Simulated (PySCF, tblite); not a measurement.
# C₅H₁₂AlAsO: geometry, infrared bands and NMR shifts

Aim: predict the infrared bands and NMR shifts of C₅H₁₂AlAsO (`[H][As@OH25+]([H])([H])[AlH2-][C@H]1C[C@H](C=O)C1`).

The runs use tblite 0.8.0 and PySCF 2.14.0, with density-fitted response routines of our own; the level of theory stands in each step. All values are computed, except where a source is named. Atoms are numbered from 0 throughout.

### Step 1. The molecule as given

20 atoms, charge 0, multiplicity 1; geometry from: force field or distance geometry start.

Bonds of the start (Å): O0–C1 1.22, C1–C2 1.52, C2–C3 1.51, C3–C4 1.52, C4–Al5 2.01, Al5–As6 2.45, C4–C7 1.53, C7–C2 1.52, C1–H8 1.07, C2–H9 1.11, C3–H10 1.12, C3–H11 1.11, C4–H12 1.11, Al5–H13 1.60, Al5–H14 1.59, As6–H15 1.55, As6–H16 1.57, As6–H17 1.57, C7–H18 1.11, C7–H19 1.11.

### Step 2. Relaxing the molecule with GFN2-xTB

The job: settings as JSON, then the geometry in Å.

```
{"job": {"kind": "relax", "xc": "GFN2-xTB", "basis": "xTB"}, "charge": 0, "multiplicity": 1}
O     -2.975800     1.663800     1.710400
C     -2.619400     1.298700     0.599900
C     -1.164400     0.916600     0.392000
C     -0.781300    -0.383100     1.058200
C     -0.494900    -1.013200    -0.291500
Al     1.420200    -1.559400    -0.589800
As     2.892300     0.351400    -0.151300
C     -0.887100     0.301600    -0.974100
H     -3.328300     1.245700    -0.201100
H     -0.478000     1.750700     0.630900
H     -1.624300    -0.902600     1.586200
H      0.115100    -0.276000     1.711600
H     -1.214700    -1.828200    -0.524100
H      1.620200    -2.040100    -2.100100
H      1.786500    -2.742300     0.411800
H      3.032200     1.185700    -1.448500
H      2.251700     1.235300     0.975000
H      4.290000    -0.179400     0.314100
H     -0.057600     0.811100    -1.497700
H     -1.787500     0.174300    -1.615100
```

Started as:

```bash
$ OMP_NUM_THREADS=1 python probes_run.py task.json out
```

This one command runs all jobs of the session in turn.

**Question.** This job is followed by: GFN2-xTB harmonic vibrations, gas phase; GIAO PBE0/pcSseg-1 NMR shielding, non-relativistic, gas phase. Predict these results of the whole session: strongest single infrared mode (GFN2-xTB); zero-point energy (GFN2-xTB); 13C shifts against TMS (PBE0/pcSseg-1); 1H shifts against TMS (PBE0/pcSseg-1); 17O shifts against H2O (PBE0/pcSseg-1); 27Al shifts against AlH4- (PBE0/pcSseg-1); 75As shifts against AsH3 (PBE0/pcSseg-1); surface potential, least and greatest.

**Answer**, as computed:

| quantity | value |
| --- | --- |
| strongest single infrared mode (GFN2-xTB) | 1934 cm⁻¹, 644 km/mol |
| zero-point energy (GFN2-xTB) | 87.9 kcal/mol |
| 13C shifts against TMS (PBE0/pcSseg-1) | 205.2, 46.2, 24.7, 24.2, 12.6 ppm |
| 1H shifts against TMS (PBE0/pcSseg-1) | 10.12, 4.87, 4.74, 3.63, 3.20, 2.90, 2.64, 2.61, 2.52, 2.32, 2.29, 1.96 ppm |
| 17O shifts against H2O (PBE0/pcSseg-1) | 682.2 ppm |
| 27Al shifts against AlH4- (PBE0/pcSseg-1) | 110.9 ppm |
| 75As shifts against AsH3 (PBE0/pcSseg-1) | 84 ppm |
| surface potential, least and greatest | -1.61 V and 1.57 V |

In words: The optimisation took 132 steps and gained 1.621 eV; among the close pairs (by a distance rule), Al5–As6 changed most, from 2.452 to 2.611 Å. No mode is imaginary among the 54: a minimum at this level. The strongest single mode, at 1934 cm⁻¹, moves mainly H16. Unscaled tight-binding wavenumbers are off by several per cent, some by more. Its intensities can rank the bands wrongly. At PBE0/pcSseg-1: The widest tensor belongs to O0: span 1276 ppm, with a paramagnetic part of -742 ppm. At PBE0/pcSseg-1, counted by nearest atom on the grid, the HOMO lies on O0 25 %; C4 23 %, the LUMO on H16 26 %; As6 23 %. Spin-orbit coupling is left out, which matters for shieldings and couplings at and beside the heavy atoms.

Wall times with 20 atoms in the input: PBE0/pcSseg-1 NMR shielding in PySCF, 2 min, on one thread of Arm Neoverse N1. Time covers all that its run computed. The hosts were shared, so the times are rough.
